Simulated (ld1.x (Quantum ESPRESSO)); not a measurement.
# A TM potential for Pt, from input to tests, part 2 of 2

Task: generate the file, and judge it by its errors in other configurations, its logarithmic derivatives, its ghosts and its cutoff.

ld1.x (Quantum ESPRESSO) 7.5; PBE, scalar-relativistic. Earlier steps stand in the parts before.

## 3. Transferability test

The input, Pt.test.in:

```
 &input
   title='Pt', zed=78., rel=1, dft='PBE', iswitch=2,
   config='[Xe] 4f14 5d10 6s0 6p0'
 /
 &test
   file_pseudo='Pt.UPF', nconf=8,
   configts(1)='5s2 5p6 5d10 6s0 6p0',
   configts(2)='5s2 5p6 5d9 6s1 6p0',
   configts(3)='5s2 5p6 5d9 6s0 6p0',
   configts(4)='5s2 5p6 5d8 6s0 6p0',
   configts(5)='5s2 5p6 5d6 6s0 6p0',
   configts(6)='5s2 5p6 5d9.5 6s0.5 6p0',
   configts(7)='5s2 5p6 5d8 6s2 6p0',
   configts(8)='5s2 5p6 5d9 6s0 6p1'
 /
```

The run is started by

```sh
ld1.x < Pt.test.in > Pt.test.out
```

Pt.test.out, the pseudopotential blocks:

```text
     ---------------------- Testing the pseudopotential ----------------------

     Pt
     scalar relativistic calculation

     atomic number is 78.00   valence charge is 18.00
     dft =PBE   lsd =0 sic =0 latt =0  beta=0.20 tr2=1.0E-14
     mesh =1277 r(mesh) =  98.81913 xmin = -7.00 dx = 0.01250

     n l     nl             e AE (Ry)        e PS (Ry)    De AE-PS (Ry)
     1 0     5S   1( 2.00)       -7.30575       -7.30576        0.00001
     2 1     5P   1( 6.00)       -3.94931       -3.94932        0.00000
     3 2     5D   1(10.00)       -0.32789       -0.32789       -0.00000
     2 0     6S   1( 0.00)       -0.35939       -0.42056        0.06118  !
     3 1     6P   1( 0.00)       -0.04081       -0.04301        0.00220

     eps = 6.3E-15  iter = 22

     Etot =  -36827.042042 Ry,  -18413.521021 Ha, -501057.432654 eV
     Etotps =  -261.136075 Ry,    -130.568038 Ha,   -3552.937306 eV

     Ekin =      75.864111 Ry,      37.932055 Ha,    1032.183808 eV
     Encl =    -501.309260 Ry,    -250.654630 Ha,   -6820.659947 eV
     Ehrt =     205.872035 Ry,     102.936018 Ha,    2801.031732 eV
     Ecxc =     -47.464716 Ry,     -23.732358 Ha,    -645.790367 eV
     (Ecc =     -19.176619 Ry,      -9.588309 Ha,    -260.911193 eV)
     Epseu=       5.901755 Ry,       2.950878 Ha,      80.297468 eV

     ---------------------- End of pseudopotential test ----------------------

     ---------------------- Testing the pseudopotential ----------------------

     Pt
     scalar relativistic calculation

     atomic number is 78.00   valence charge is 18.00
     dft =PBE   lsd =0 sic =0 latt =0  beta=0.20 tr2=1.0E-14
     mesh =1277 r(mesh) =  98.81913 xmin = -7.00 dx = 0.01250

     n l     nl             e AE (Ry)        e PS (Ry)    De AE-PS (Ry)
     1 0     5S   1( 2.00)       -7.48353       -7.44792       -0.03561  !
     2 1     5P   1( 6.00)       -4.11726       -4.08620       -0.03106  !
     3 2     5D   1( 9.00)       -0.45135       -0.42887       -0.02248  !
     2 0     6S   1( 1.00)       -0.41593       -0.47003        0.05410  !
     3 1     6P   1( 0.00)       -0.06177       -0.05716       -0.00461

     eps = 6.9E-15  iter = 20

     Etot =  -36827.040744 Ry,  -18413.520372 Ha, -501057.414987 eV
     Etotps =  -261.203659 Ry,    -130.601829 Ha,   -3553.856826 eV
     dEtot_ae =       0.001299 Ry
     dEtot_ps =      -0.067583 Ry,   Delta E=       0.068882 Ry

     Ekin =      74.675976 Ry,      37.337988 Ha,    1016.018413 eV
     Encl =    -498.052619 Ry,    -249.026310 Ha,   -6776.351094 eV
     Ehrt =     203.693137 Ry,     101.846569 Ha,    2771.386314 eV
     Ecxc =     -47.248753 Ry,     -23.624377 Ha,    -642.852038 eV
     (Ecc =     -19.176619 Ry,      -9.588309 Ha,    -260.911193 eV)
     Epseu=       5.728600 Ry,       2.864300 Ha,      77.941580 eV

     ---------------------- End of pseudopotential test ----------------------

     ---------------------- Testing the pseudopotential ----------------------

     Pt
     scalar relativistic calculation

     atomic number is 78.00   valence charge is 18.00
     dft =PBE   lsd =0 sic =0 latt =0  beta=0.20 tr2=1.0E-14
     mesh =1277 r(mesh) =  98.81913 xmin = -7.00 dx = 0.01250

     n l     nl             e AE (Ry)        e PS (Ry)    De AE-PS (Ry)
     1 0     5S   1( 2.00)       -8.08868       -8.08798       -0.00071
     2 1     5P   1( 6.00)       -4.72626       -4.72586       -0.00040
     3 2     5D   1( 9.00)       -1.05131       -1.05130       -0.00001
     2 0     6S   1( 0.00)       -0.94666       -1.03054        0.08388  !
     3 1     6P   1( 0.00)       -0.48931       -0.49613        0.00682  !

     eps = 3.3E-15  iter = 23

     Etot =  -36826.365005 Ry,  -18413.182502 Ha, -501048.221088 eV
     Etotps =  -260.459092 Ry,    -130.229546 Ha,   -3543.726481 eV
     dEtot_ae =       0.677038 Ry
     dEtot_ps =       0.676983 Ry,   Delta E=       0.000054 Ry

     Ekin =      75.016682 Ry,      37.508341 Ha,    1020.653958 eV
     Encl =    -487.111835 Ry,    -243.555917 Ha,   -6627.494139 eV
     Ehrt =     192.580069 Ry,      96.290034 Ha,    2620.185318 eV
     Ecxc =     -46.810198 Ry,     -23.405099 Ha,    -636.885183 eV
     (Ecc =     -19.176619 Ry,      -9.588309 Ha,    -260.911193 eV)
     Epseu=       5.866189 Ry,       2.933094 Ha,      79.813565 eV

     ---------------------- End of pseudopotential test ----------------------

     ---------------------- Testing the pseudopotential ----------------------

     Pt
     scalar relativistic calculation

     atomic number is 78.00   valence charge is 18.00
     dft =PBE   lsd =0 sic =0 latt =0  beta=0.20 tr2=1.0E-14
     mesh =1277 r(mesh) =  98.81913 xmin = -7.00 dx = 0.01250

     n l     nl             e AE (Ry)        e PS (Ry)    De AE-PS (Ry)
     1 0     5S   1( 2.00)       -9.02316       -9.02163       -0.00153
     2 1     5P   1( 6.00)       -5.64791       -5.64724       -0.00067
     3 2     5D   1( 8.00)       -1.90197       -1.90200        0.00003
     2 0     6S   1( 0.00)       -1.62679       -1.73819        0.11140  !
     3 1     6P   1( 0.00)       -1.05468       -1.06719        0.01252  !

     eps = 6.5E-15  iter = 20

     Etot =  -36824.897554 Ry,  -18412.448777 Ha, -501028.255408 eV
     Etotps =  -258.991456 Ry,    -129.495728 Ha,   -3523.758273 eV
     dEtot_ae =       2.144488 Ry
     dEtot_ps =       2.144619 Ry,   Delta E=      -0.000131 Ry

     Ekin =      73.508826 Ry,      36.754413 Ha,    1000.138522 eV
     Encl =    -470.001064 Ry,    -235.000532 Ha,   -6394.690244 eV
     Ehrt =     177.695446 Ry,      88.847723 Ha,    2417.669714 eV
     Ecxc =     -45.962800 Ry,     -22.981400 Ha,    -625.355753 eV
     (Ecc =     -19.176619 Ry,      -9.588309 Ha,    -260.911193 eV)
     Epseu=       5.768136 Ry,       2.884068 Ha,      78.479488 eV

     ---------------------- End of pseudopotential test ----------------------

     ---------------------- Testing the pseudopotential ----------------------

     Pt
     scalar relativistic calculation

     atomic number is 78.00   valence charge is 18.00
     dft =PBE   lsd =0 sic =0 latt =0  beta=0.20 tr2=1.0E-14
     mesh =1277 r(mesh) =  98.81913 xmin = -7.00 dx = 0.01250

     n l     nl             e AE (Ry)        e PS (Ry)    De AE-PS (Ry)
     1 0     5S   1( 2.00)      -11.21341      -11.21098       -0.00244
     2 1     5P   1( 6.00)       -7.79279       -7.79299        0.00021
     3 2     5D   1( 6.00)       -3.87548       -3.87611        0.00063
     2 0     6S   1( 0.00)       -3.18993       -3.37394        0.18401  !
     3 1     6P   1( 0.00)       -2.41356       -2.44277        0.02921  !

     eps = 3.9E-15  iter = 27

     Etot =  -36819.174261 Ry,  -18409.587130 Ha, -500950.386033 eV
     Etotps =  -253.266312 Ry,    -126.633156 Ha,   -3445.863713 eV
     dEtot_ae =       7.867782 Ry
     dEtot_ps =       7.869764 Ry,   Delta E=      -0.001982 Ry

     Ekin =      68.554087 Ry,      34.277043 Ha,     932.725865 eV
     Encl =    -429.357848 Ry,    -214.678924 Ha,   -5841.711121 eV
     Ehrt =     146.025313 Ry,      73.012656 Ha,    1986.775594 eV
     Ecxc =     -43.846001 Ry,     -21.923000 Ha,    -596.555232 eV
     (Ecc =     -19.176619 Ry,      -9.588309 Ha,    -260.911193 eV)
     Epseu=       5.358138 Ry,       2.679069 Ha,      72.901182 eV

     ---------------------- End of pseudopotential test ----------------------

     ---------------------- Testing the pseudopotential ----------------------

     Pt
     scalar relativistic calculation

     atomic number is 78.00   valence charge is 18.00
     dft =PBE   lsd =0 sic =0 latt =0  beta=0.20 tr2=1.0E-14
     mesh =1277 r(mesh) =  98.81913 xmin = -7.00 dx = 0.01250

     n l     nl             e AE (Ry)        e PS (Ry)    De AE-PS (Ry)
     1 0     5S   1( 2.00)       -7.39132       -7.37441       -0.01691  !
     2 1     5P   1( 6.00)       -4.03027       -4.01548       -0.01480  !
     3 2     5D   1( 9.50)       -0.38728       -0.37651       -0.01077  !
     2 0     6S   1( 0.50)       -0.38679       -0.44444        0.05764  !
     3 1     6P   1( 0.00)       -0.05090       -0.04962       -0.00128

     eps = 9.2E-15  iter = 18

     Etot =  -36827.049767 Ry,  -18413.524884 Ha, -501057.537761 eV
     Etotps =  -261.176313 Ry,    -130.588157 Ha,   -3553.484766 eV
     dEtot_ae =      -0.007725 Ry
     dEtot_ps =      -0.040238 Ry,   Delta E=       0.032512 Ry

     Ekin =      75.291451 Ry,      37.645725 Ha,    1024.392371 eV
     Encl =    -499.741481 Ry,    -249.870740 Ha,   -6799.329226 eV
     Ehrt =     204.814141 Ry,     102.407071 Ha,    2786.638354 eV
     Ecxc =     -47.359890 Ry,     -23.679945 Ha,    -644.364136 eV
     (Ecc =     -19.176619 Ry,      -9.588309 Ha,    -260.911193 eV)
     Epseu=       5.819466 Ry,       2.909733 Ha,      79.177871 eV

     ---------------------- End of pseudopotential test ----------------------

     ---------------------- Testing the pseudopotential ----------------------

     Pt
     scalar relativistic calculation

     atomic number is 78.00   valence charge is 18.00
     dft =PBE   lsd =0 sic =0 latt =0  beta=0.20 tr2=1.0E-14
     mesh =1277 r(mesh) =  98.81913 xmin = -7.00 dx = 0.01250

     n l     nl             e AE (Ry)        e PS (Ry)    De AE-PS (Ry)
     1 0     5S   1( 2.00)       -7.68517       -7.60724       -0.07793  !
     2 1     5P   1( 6.00)       -4.30656       -4.23906       -0.06750  !
     3 2     5D   1( 8.00)       -0.59130       -0.54294       -0.04837  !
     2 0     6S   1( 2.00)       -0.47787       -0.52505        0.04718  !
     3 1     6P   1( 0.00)       -0.08528       -0.07413       -0.01116  !

     eps = 3.1E-15  iter = 19

     Etot =  -36826.966904 Ry,  -18413.483452 Ha, -501056.410344 eV
     Etotps =  -261.215865 Ry,    -130.607932 Ha,   -3554.022893 eV
     dEtot_ae =       0.075138 Ry
     dEtot_ps =      -0.079789 Ry,   Delta E=       0.154928 Ry

     Ekin =      73.314070 Ry,      36.657035 Ha,     997.488744 eV
     Encl =    -494.344395 Ry,    -247.172198 Ha,   -6725.898138 eV
     Ehrt =     201.307278 Ry,     100.653639 Ha,    2738.925043 eV
     Ecxc =     -47.011855 Ry,     -23.505927 Ha,    -639.628871 eV
     (Ecc =     -19.176619 Ry,      -9.588309 Ha,    -260.911193 eV)
     Epseu=       5.519037 Ry,       2.759519 Ha,      75.090329 eV

     ---------------------- End of pseudopotential test ----------------------

     ---------------------- Testing the pseudopotential ----------------------

     Pt
     scalar relativistic calculation

     atomic number is 78.00   valence charge is 18.00
     dft =PBE   lsd =0 sic =0 latt =0  beta=0.20 tr2=1.0E-14
     mesh =1277 r(mesh) =  98.81913 xmin = -7.00 dx = 0.01250

     n l     nl             e AE (Ry)        e PS (Ry)    De AE-PS (Ry)
     1 0     5S   1( 2.00)       -7.63424       -7.62770       -0.00654  !
     2 1     5P   1( 6.00)       -4.26994       -4.26415       -0.00579  !
     3 2     5D   1( 9.00)       -0.59640       -0.59177       -0.00463
     2 0     6S   1( 0.00)       -0.52392       -0.59615        0.07223  !
     3 1     6P   1( 1.00)       -0.13489       -0.13653        0.00164

     eps = 8.9E-15  iter = 17

     Etot =  -36826.669673 Ry,  -18413.334837 Ha, -501052.366316 eV
     Etotps =  -260.767935 Ry,    -130.383968 Ha,   -3547.928505 eV
     dEtot_ae =       0.372369 Ry
     dEtot_ps =       0.368140 Ry,   Delta E=       0.004229 Ry

     Ekin =      75.092068 Ry,      37.546034 Ha,    1021.679635 eV
     Encl =    -495.287768 Ry,    -247.643884 Ha,   -6738.733379 eV
     Ehrt =     200.643440 Ry,     100.321720 Ha,    2729.893073 eV
     Ecxc =     -47.043946 Ry,     -23.521973 Ha,    -640.065486 eV
     (Ecc =     -19.176619 Ry,      -9.588309 Ha,    -260.911193 eV)
     Epseu=       5.828270 Ry,       2.914135 Ha,      79.297653 eV

     ---------------------- End of pseudopotential test ----------------------
```

Energies count from the reference configuration 5s2 5p6 5d10 6s0 6p0; the error is all-electron less pseudo.

```tsv
valence configuration	charge	ΔE all-electron (eV)	error AE − PS (meV)
5s2 5p6 5d9 6s1 6p0	0	0.018	+937
5s2 5p6 5d9 6s0 6p0	+1	9.212	+0.7
5s2 5p6 5d8 6s0 6p0	+2	29.177	-1.8
5s2 5p6 5d6 6s0 6p0	+4	107.047	-27
5s2 5p6 5d9.5 6s0.5 6p0	0	-0.105	+442
5s2 5p6 5d8 6s2 6p0	0	1.022	+2108
5s2 5p6 5d9 6s0 6p1	0	5.066	+58
```

## 4. Does it scatter like the atom?

Taken from the files of the generation run. The phase is arctan(r·u′/u) with u = r·R, unwrapped, with energies in Ry. A pole is an energy at which the radial function vanishes at the test radius. The pseudo phase is shifted by a multiple of π to meet the all-electron one at the reference energy. Levels narrower than the energy grid can be missing from the poles. The last column is the largest difference on the grid between −1 and +1 Ry.

| channel | radius (bohr) | reference (Ry) | poles AE | poles PS | window around the reference with phases within 0.05 rad (Ry) | largest difference near zero (rad) |
| --- | --- | --- | --- | --- | --- | --- |
| s | 1.80 | -7.31 | -6.97 | -6.97 | below -1.3 | 0.543 |
| p | 1.80 | -3.95 | -3.15 | -3.16 | below 2.1 | 0.018 |
| d | 1.80 | -0.33 | 1.96 | 1.95 | the whole range | 0.001 |

Phases (rad) along the scan:

```csv
E (Ry),s AE,s PS,p AE,p PS
-9.00,1.289,1.288,1.348,1.347
-8.52,1.236,1.234,1.337,1.336
-8.04,1.084,1.080,1.323,1.322
-7.56,-0.422,-0.429,1.306,1.306
-7.08,-1.525,-1.526,1.285,1.284
-6.60,-1.655,-1.657,1.255,1.254
-6.12,-1.708,-1.710,1.211,1.209
-5.64,-1.740,-1.742,1.136,1.134
-5.16,-1.764,-1.768,0.977,0.973
-4.68,-1.786,-1.791,0.447,0.440
-4.20,-1.806,-1.813,-0.913,-0.914
-3.72,-1.828,-1.837,-1.400,-1.400
-3.24,-1.851,-1.863,-1.553,-1.554
-2.76,-1.877,-1.894,-1.630,-1.631
-2.28,-1.908,-1.931,-1.679,-1.681
-1.80,-1.946,-1.979,-1.716,-1.719
-1.32,-1.992,-2.042,-1.748,-1.752
-0.84,-2.053,-2.131,-1.777,-1.783
-0.36,-2.135,-2.266,-1.807,-1.815
0.12,-2.253,-2.484,-1.839,-1.850
0.60,-2.428,-2.847,-1.875,-1.890
1.08,-2.698,-3.358,-1.918,-1.939
1.56,-3.087,-3.826,-1.971,-2.002
2.04,-3.522,-4.128,-2.039,-2.087
2.52,-3.874,-4.309,-2.133,-2.210
3.00,-4.109,-4.424,-2.269,-2.398
3.48,-4.262,-4.503,-2.477,-2.698
3.96,-4.366,-4.561,-2.797,-3.136
4.44,-4.440,-4.606,-3.229,-3.603
4.92,-4.495,-4.642,-3.655,-3.947
```

## 5. Plane-wave convergence, by spherical Bessel functions

A separate test, outside the generator: the pseudo-atom's Hamiltonian at the reference potential is diagonalised in spherical Bessel functions j_l(qr) that vanish at 20 bohr, with q² up to the cutoff.

All-electron valence levels (Ry): 5p -3.9493, 6p -0.0408, 5d -0.3279, 5s -7.3057, 6s -0.3594. The lowest levels of each channel (Ry) by cutoff; the last column sums, over occupied levels, occupation times the distance from the level at 400 Ry. A positive value at high cutoff is not a bound level.

| cutoff (Ry) | p #1 | p #2 | d #1 | s #1 | s #2 | f #1 | Σ f·Δε (mRy) |
| --- | --- | --- | --- | --- | --- | --- | --- |
| 8 | -2.6864 | -0.0091 | 0.0566 | -6.7401 | -0.3257 | 0.1140 | 12553.4 |
| 21 | -3.9201 | -0.0407 | -0.2474 | -6.9606 | -0.3891 | 0.1139 | 1670.3 |
| 40 | -3.9439 | -0.0422 | -0.3271 | -7.2714 | -0.4139 | 0.1139 | 108.3 |
| 70 | -3.9491 | -0.0428 | -0.3278 | -7.2907 | -0.4191 | 0.1139 | 31.8 |
| 90 | -3.9492 | -0.0428 | -0.3279 | -7.3030 | -0.4199 | 0.1139 | 6.0 |
| 110 | -3.9493 | -0.0428 | -0.3279 | -7.3048 | -0.4204 | 0.1139 | 2.1 |
| 160 | -3.9493 | -0.0428 | -0.3279 | -7.3056 | -0.4205 | 0.1139 | 0.3 |
| 200 | -3.9493 | -0.0428 | -0.3279 | -7.3057 | -0.4205 | 0.1139 | 0.1 |
| 400 | -3.9493 | -0.0428 | -0.3279 | -7.3057 | -0.4206 | 0.1139 | 0.0 |

The sum stays within 10 mRy from 90 Ry and within 1 mRy from 160 Ry. The sum leaves out empty levels, which can need more. Ghost test: no level below the all-electron spectrum of its channel (p, d, s, f tested).

## 6. What came out

This closing draws on all 2 parts.

| quantity | value |
| --- | --- |
| cutoffs for 10 and 1 mRy, occupied levels | 90 Ry and 160 Ry |
| bound ghosts | none found |
| largest test error (AE − PS) | +2108 meV, for 5s2 5p6 5d8 6s2 6p0 |
| largest phase difference near zero energy, channels read | 0.543 rad |

What this shows: By total energies transferability is poor: the largest error is 2108 meV on 1.0 eV, for 5s2 5p6 5d8 6s2 6p0. The potential is hard: the looser tolerance needs 90 Ry. The slowest occupied level is 5s: taken alone it needs 110 Ry to come within 1 mRy, against 55 Ry for 5p. It is free of bound ghosts as far as tested. Near zero energy the largest phase difference among the channels read is 0.54 rad, in the s channel. These are tests on the free atom; a crystal test is still owed.

Time and hardware: the calculation behind this took 2.9 s of wall time on one thread of Intel Xeon 6975P-C. The machine was shared with other jobs.
